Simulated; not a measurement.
# Ba3Cr: a trial structure relaxed, part 4 of 4

Where does Ba3Cr go from the start given, A15 type (Pm-3n, No. 223)?

DFT PBE, scalar-relativistic, plane waves, PAW.

### Step 5. Variant: xc_grid 4

input.yaml

```yaml
crystal:
  lattice:
    - [7.2434403801, 0.0, 0.0]
    - [0.0, 7.2434403801, 0.0]
    - [0.0, 0.0, 7.2434403801]
  atoms:
    - { symbol: Ba, position: [0.0, 0.5, 0.25] }
    - { symbol: Ba, position: [0.0, 0.5, 0.75] }
    - { symbol: Ba, position: [0.25, 0.0, 0.5] }
    - { symbol: Ba, position: [0.75, 0.0, 0.5] }
    - { symbol: Ba, position: [0.5, 0.75, 0.0] }
    - { symbol: Ba, position: [0.5, 0.25, 0.0] }
    - { symbol: Cr, position: [0.0, 0.0, 0.0], spin: 5.19 }
    - { symbol: Cr, position: [0.5, 0.5, 0.5], spin: 5.19 }
basis:
  ecutwfc: 420
  xc_grid: 4
kpoints:
  mp_grid: { grid: [6, 6, 6] }
hamiltonian:
  xc: pbe
scf:
  occupations: { method: gaussian, width: 0.1 }
output:
  forces: true
  eigenvalues: true
  stress: true
magnetization:
  spin_polarized: true
```

Run with:

```
> dft run input.yaml --threads 1 --pin off --max-ram 2560MiB --backend cpu --events-out ev --progress --plain --runs-dir out
```

Log:

```text
Warning: RAYON_NUM_THREADS=1 ignored (pool sized by the plan → 1); use --threads N
Engine: dft, x86_64-unknown-linux-gnu
Pseudopotentials: kind: paw
Pseudopotential: Ba, paw, valence charge 10, recommended cutoff 420 eV (normal), Ba.paw
Pseudopotential: Cr, paw, valence charge 14, recommended cutoff 420 eV (normal), Cr.paw
Functional definition: PBE
  parameter kappa = 0.804
  parameter beta = 0.06672455060314922
  exchange = pbe_x(kappa = kappa, mu = beta*pi^2/3)
  correlation = pbe_c(beta = beta)
Crystal: 8 atoms, lattice volume = 380.045 Å³
Basis set: ecut = 420 eV, 7441 PW (Γ), exchange–correlation on 200×200×200 points (64 copies of the dense FFT grid, shifted against one another)
Bands: 60, of which v1, the nominal top of the filled ones, is band 44 counted from 1 (43 counted from 0)
Symmetry: 48 space group operations
Space group: Pm-3n (ITA 223), of the structure as read, at distance tolerance 7.2e-5 Å
Magnetic group: BNS 223.104 (UNI 1606), of the structure as read, at distance tolerance 7.2e-5 Å
k-points: 20 of 216
Non-local potential: Ba, projectors of the file, l = 0: 3, l = 1: 2, l = 2: 2, l = 3: 2
Non-local potential: Cr, projectors of the file, l = 0: 3, l = 1: 2, l = 2: 3, l = 3: 1
PAW form: soft (Blöchl's): semilocal exchange-correlation on the pseudo side does not see the compensation charge
PAW one-centre angular grid: Ba, 194 points (default); XC on 64 Gauss nodes
PAW one-centre angular grid: Cr, 590 points (default); XC on 64 Gauss nodes
Initial density: superposition of atomic densities (chi_scale 0.1, normalization cell, long waves kept (reshape's long-wave potential 0.00 eV rms))
Starting moments: Σ|m| = 10.38 μB on 2 of 8 sites
Initial wavefunctions: pseudopotential atomic-orbital guess
Functional: x = pbe(κ = 0.804, μ = 0.2195149727645171), c = pbe(β = 0.06672455060314922)
SCF iter   1: F=—  HF=-42432.300101 eV  |F-HF|=—  |Δ(HF+E_count)|=         —  Δρ=1.26e-1 (↑1.26e-1 ↓9.08e-3)  dr2=1.26e2  dr2_m=1.26e1  M=8.139 μB ∫|m|=8.214 μB  β_m=0.30  ethr=3.10e-3  ⟨swp⟩=14.8  Hψ=14472  notcnv=0
Mixer restart at iter 1: flushing history
preconditioner: auto → Kerker (q_TF=auto, 2.138 Å⁻¹)  [metal: Δε(μ)=0.017 eV  Ē_g=2.202 eV  σ=0.100 eV  W_gap=0.10  n_scr=80 (ndim 8)  ℏωp=9.3 eV  f_vac=0.000  D(μ)=11.72/eV (n_scr^D=80)]
spin=Collinear: Kerker preconditioning applied to the charge; magnetization (m = ρ↑ − ρ↓) channel mixes plain (no charge-response kernel on spin).
SCF iter   2: F=—  HF=-42448.219941 eV  |F-HF|=—  |Δ(HF+E_count)|=    1.59e1  Δρ=3.70e-2 (↑3.70e-2 ↓9.37e-3)  dr2=3.16e0  dr2_m=1.24e0  M=9.911 μB ∫|m|=10.362 μB  β_m=0.27  ethr=3.10e-3  ⟨swp⟩=6.4  Hψ=9937  notcnv=0  defer=221
SCF iter   3: F=—  HF=-42448.027412 eV  |F-HF|=—  |Δ(HF+E_count)|=   1.93e-1  Δρ=1.57e-2 (↑1.57e-2 ↓6.94e-3)  dr2=9.42e-1  dr2_m=2.54e-1  M=9.594 μB ∫|m|=10.280 μB  β_m=0.62  ethr=3.10e-3  ⟨swp⟩=4.5  Hψ=6053  notcnv=0  defer=209
SCF iter   4: F=—  HF=-42448.209403 eV  |F-HF|=—  |Δ(HF+E_count)|=   1.82e-1  Δρ=3.67e-3 (↑3.67e-3 ↓2.08e-3)  dr2=5.78e-2  dr2_m=1.85e-2  M=9.358 μB ∫|m|=10.924 μB  β_m=0.78  ethr=1.07e-3  ⟨swp⟩=4.0  Hψ=5159  notcnv=0  defer=205
SCF iter   5: F=—  HF=-42448.290592 eV  |F-HF|=—  |Δ(HF+E_count)|=   8.12e-2  Δρ=1.07e-3 (↑1.07e-3 ↓6.11e-4)  dr2=1.06e-2  dr2_m=1.69e-3  M=9.097 μB ∫|m|=11.439 μB  β_m=0.89  ethr=6.56e-5  ⟨swp⟩=2.8  Hψ=4875  notcnv=0  defer=211
SCF iter   6: F=—  HF=-42448.306348 eV  |F-HF|=—  |Δ(HF+E_count)|=   1.58e-2  Δρ=5.44e-4 (↑5.38e-4 ↓5.44e-4)  dr2=4.65e-4  dr2_m=9.67e-4  M=8.882 μB ∫|m|=11.651 μB  β_m=0.94  ethr=1.20e-5  ⟨swp⟩=2.4  Hψ=3945  notcnv=0  defer=215
SCF iter   7: F=—  HF=-42448.321877 eV  |F-HF|=—  |Δ(HF+E_count)|=   1.55e-2  Δρ=2.95e-4 (↑1.86e-4 ↓2.95e-4)  dr2=5.66e-4  dr2_m=1.47e-4  M=8.589 μB ∫|m|=11.975 μB  β_m=0.97  ethr=5.28e-7  ⟨swp⟩=4.0  Hψ=4950  notcnv=0  defer=215
SCF iter   8: F=—  HF=-42448.323034 eV  |F-HF|=—  |Δ(HF+E_count)|=   1.16e-3  Δρ=1.65e-4 (↑1.27e-4 ↓1.65e-4)  dr2=2.46e-4  dr2_m=4.47e-5  M=8.537 μB ∫|m|=12.025 μB  β_m=0.99  ethr=5.28e-7  ⟨swp⟩=2.4  Hψ=3845  notcnv=0  defer=215
SCF iter   9: F=—  HF=-42448.323435 eV  |F-HF|=—  |Δ(HF+E_count)|=   4.00e-4  Δρ=4.45e-5 (↑4.45e-5 ↓1.94e-5)  dr2=1.08e-5  dr2_m=2.12e-6  M=8.489 μB ∫|m|=12.088 μB  β_m=0.99  ethr=2.79e-7  ⟨swp⟩=2.9  Hψ=4128  notcnv=0  defer=215
SCF iter  10: F=—  HF=-42448.323450 eV  |F-HF|=—  |Δ(HF+E_count)|=   1.48e-5  Δρ=2.34e-5 (↑2.34e-5 ↓6.44e-6)  dr2=3.46e-6  dr2_m=5.13e-7  M=8.500 μB ∫|m|=12.082 μB  β_m=1.00  ethr=1.23e-8  ⟨swp⟩=2.1  Hψ=4117  notcnv=0  defer=215
SCF iter  11: F=—  HF=-42448.323451 eV  |F-HF|=—  |Δ(HF+E_count)|=   1.44e-6  Δρ=2.98e-6 (↑2.98e-6 ↓2.16e-6)  dr2=6.38e-8  dr2_m=1.15e-8  M=8.501 μB ∫|m|=12.084 μB  β_m=1.00  ethr=3.93e-9  ⟨swp⟩=2.1  Hψ=3681  notcnv=0  defer=215
iter 12 met the thresholds in force, and the SCF goes on: an eigenvalue changes by 0.87 meV, over its tolerance of 0.50 meV (output.eigenvalues, Limitations)
SCF iter  12: F=-42448.323451 eV  HF=-42448.323451 eV  |F-HF|=2.89e-8  |Δ(HF+E_count)|=   7.88e-8  Δρ=2.23e-6 (↑2.23e-6 ↓9.10e-7)  dr2=4.33e-8  dr2_m=5.07e-9  M=8.501 μB ∫|m|=12.085 μB  β_m=1.00  ethr=7.25e-11  ⟨swp⟩=14.5  Hψ=16299  notcnv=0
SCF iter  13: F=-42448.323451 eV  HF=-42448.323451 eV  |F-HF|=1.04e-9  |Δ(HF+E_count)|=   1.32e-8  Δρ=3.75e-7 (↑3.75e-7 ↓3.00e-7)  dr2=7.81e-10  dr2_m=2.92e-10  M=8.501 μB ∫|m|=12.085 μB  ethr=4.92e-11  ⟨swp⟩=1.9  Hψ=6326  notcnv=0
SCF 1 converged in 13 iterations: F = -42448.323451 eV  dr2 = 7.81e-10
SCF converged after 13 iterations
an eigenvalue changed by more than its tolerance at an iteration that met the thresholds in force, so the SCF went on 1 time: the last check found none over its tolerance
Magnetization: 8.5014 μB (48.2507 up, 39.7493 down)
Absolute magnetization: 12.0910 μB (∫|ρ↑−ρ↓|, with the PAW one-centre terms)
Spin contamination: 1.9064 ħ² per cell (⟨S²⟩ above its minimum at these occupations)
Per-site moments (μB) at R_I (Å): [(-0.09725019438324362, 1.4939595783956248), (-0.09725019438324393, 1.4939595783956248), (-0.09725019438324317, 1.4939595783956248), (-0.09725019438324402, 1.4939595783956248), (-0.09725019438324346, 1.4939595783956248), (-0.09725019438324287, 1.4939595783956248), (4.720603544204017, 1.6702975864647718), (4.720603544204003, 1.6702975864647718)]
Free energy (F): -42448.323451 eV
Harris-Foulkes:  -42448.323451 eV  (|F-HF|=1.04e-9)
Internal energy: -42448.276100 eV  (E = F + TS)
E sigma→0 (E₀):  -42448.299776 eV
Entropy (-TS):   -0.047351 eV (-5.919 meV/atom)
Fermi energy:    6.984931 eV
--- Per-component energies (eV) ---
  E_band       = -1038.673898
  E_kinetic    = 1684.263486
  E_local      = -6629.932975  (includes V_loc(G=0)·N_el)
  E_nonlocal   = 518.488081
  E_hartree    = 2627.275820
  E_xc         = -1274.251132
  E_vxc        = -1152.190798  (∫ρ·V_xc dr)
  E_paw        = -33758.898708  (= ΣΔE_a)
  E_vpaw       = -713.855514  (= ΣTr[D̂ρ^β])
  E_aug_tail   = 0.000719  (compensation charges beyond the density's cutoff)
  E_ewald      = -5615.221392
  E_smearing   = -0.047351  (= −TS)
  E_closure    = -0.000000  (closes the sum)
  Σ components = -42448.323451   (vs F -42448.323451, Δ=0.00e0)
--- Forces (eV/Å), atoms counted from 1 ---
  atom   1  Ba     0.00000000    -0.00000000     0.00000000
  atom   2  Ba     0.00000000    -0.00000000     0.00000000
  atom   3  Ba     0.00000000    -0.00000000     0.00000000
  atom   4  Ba    -0.00000000     0.00000000     0.00000000
  atom   5  Ba     0.00000000    -0.00000000    -0.00000000
  atom   6  Ba    -0.00000000    -0.00000000    -0.00000000
  atom   7  Cr     0.00000000    -0.00000000    -0.00000000
  atom   8  Cr    -0.00000000    -0.00000000     0.00000000
  max |Σ_I F_I| component: 9.67e-19 eV/Å
--- Stress (GPa, compression-positive) ---
        0.002831      -0.000000       0.000000
        0.000000       0.002831       0.000000
        0.000000       0.000000       0.002831
  P = ⅓ Tr σ = 0.0028 GPa (0.028 kbar)
--- Band table (eV; the first three rows and the last of 40) ---
  k-point 0 ↑: bands = ["-65.5340", "-65.5340", "-36.9182", "-36.9182", "-36.9182", "-36.9182", "-36.9182", "-36.9182", "-21.7150", "-21.6718", "-21.6718", "-21.5341", "-21.5341", "-21.5341", "-7.6445", "-7.6445", "-7.5259", "-7.0224", "-7.0224", "-7.0224", "-6.7232", "-6.7232", "-6.7232", "-6.7008", "-6.7008", "-6.7008", "-6.6254", "-6.6254", "-6.6254", "-6.2493", "-6.2493", "-6.2493", "3.4998", "4.6504", "5.5986", "5.5986", "5.7713", "5.7713", "5.7713", "5.8215", "5.8215", "5.8724", "5.8724", "5.8724", "6.5034", "6.5034", "6.5034", "6.8394", "6.8394", "6.8394", "7.1638", "7.1638", "7.3234", "7.6249", "7.6249", "7.6249", "7.8459", "8.5473", "8.5473", "8.5473"]
  k-point 1 ↑: bands = ["-65.5340", "-65.5340", "-36.9182", "-36.9182", "-36.9182", "-36.9182", "-36.9182", "-36.9182", "-21.7102", "-21.6739", "-21.6648", "-21.5444", "-21.5341", "-21.5341", "-7.6413", "-7.6093", "-7.4896", "-7.0201", "-7.0201", "-6.9984", "-6.7499", "-6.7499", "-6.7216", "-6.7167", "-6.6690", "-6.6690", "-6.6328", "-6.6328", "-6.6321", "-6.3535", "-6.2496", "-6.2496", "3.6088", "4.6110", "5.5814", "5.6385", "5.7476", "5.7476", "5.7749", "5.7962", "5.8153", "5.8575", "5.8575", "5.8610", "6.5192", "6.5565", "6.5704", "6.5704", "6.8926", "6.8926", "7.1070", "7.4121", "7.4908", "7.6178", "7.6222", "7.6222", "7.9134", "8.5279", "8.5616", "8.5616"]
  k-point 2 ↑: bands = ["-65.5340", "-65.5340", "-36.9182", "-36.9182", "-36.9182", "-36.9182", "-36.9182", "-36.9182", "-21.6997", "-21.6800", "-21.6428", "-21.5720", "-21.5341", "-21.5341", "-7.6319", "-7.6019", "-7.2919", "-7.0159", "-7.0159", "-6.9357", "-6.7790", "-6.7689", "-6.7689", "-6.6991", "-6.6536", "-6.6536", "-6.6502", "-6.6331", "-6.6331", "-6.6248", "-6.2503", "-6.2503", "3.8988", "4.4962", "5.5367", "5.6645", "5.6998", "5.6998", "5.7441", "5.7864", "5.8078", "5.8345", "5.8429", "5.8429", "6.2043", "6.3452", "6.6868", "6.6868", "6.9834", "6.9834", "7.4402", "7.5916", "7.6504", "7.7303", "7.7303", "8.0006", "8.0875", "8.4516", "8.4517", "8.4517"]
  k-point 19 ↓: bands = ["-61.4678", "-61.4678", "-32.9022", "-32.9022", "-32.9022", "-32.9022", "-32.9022", "-32.9022", "-21.6514", "-21.6514", "-21.6514", "-21.6514", "-21.6514", "-21.6514", "-7.1127", "-7.1127", "-7.1127", "-7.1127", "-7.1127", "-7.1127", "-7.0168", "-7.0168", "-6.7878", "-6.7878", "-6.7878", "-6.7878", "-6.7878", "-6.7878", "-6.7179", "-6.7179", "-6.7179", "-6.7179", "5.9337", "5.9337", "6.3973", "6.3973", "6.3973", "6.3973", "6.3973", "6.3973", "7.5027", "7.5027", "7.5027", "7.5027", "7.5027", "7.5027", "8.0026", "8.0026", "8.0026", "8.0026", "8.6379", "8.6379", "8.6379", "8.6379", "8.6379", "8.6379", "9.7467", "9.7467", "9.7467", "9.7467"]
```

It took 64 s on 1 thread of Intel Xeon 6975P-C (Granite Rapids), shared host; peak memory 1.4 GiB.

```csv
run,ending,energy change,pressure (GPa),gap (eV),abs. moment (μB),force (eV/Å),cycles,time
step 4,converged,0,0.0,0.00,12.09,0.00,-,3.4 min
variant,converged,0.0 meV/atom,0.0,0.00,12.09,0.00,13,64 s
```

Changing the numerical grids hardly moves the energy: 0.0 meV/atom.

### Step 6. What came out

This closing draws on all 4 parts.

Formation energies count from the elements, computed with the same settings in runs not shown here.

Rows marked E are candidates relaxed earlier by the same steps.

```
candidate                               start  space group at the end  atoms  volume (Å³/atom)  energy above the lowest (meV/atom)  gap on the mesh (eV)  formation energy (eV/atom)  largest moment (μB)
       E1  Cu3Au (L1_2) type (Pm-3m, No. 221)                   Pm-3m      4             47.34                                 0.0                  0.00                      +0.547                 4.66
        A           A15 type (Pm-3n, No. 223)                   Pm-3n      8             47.51                                 7.3                  0.00                      +0.554                 4.72
```

**Reading.** E1 (Pm-3m) is lowest, 7 meV/atom under A. Other structures, not tried here, may lie lower. The lowest formation energy here, +0.55 eV/atom, is positive, so the elements lie lower than the structures tried; another structure of the compound can lie lower.
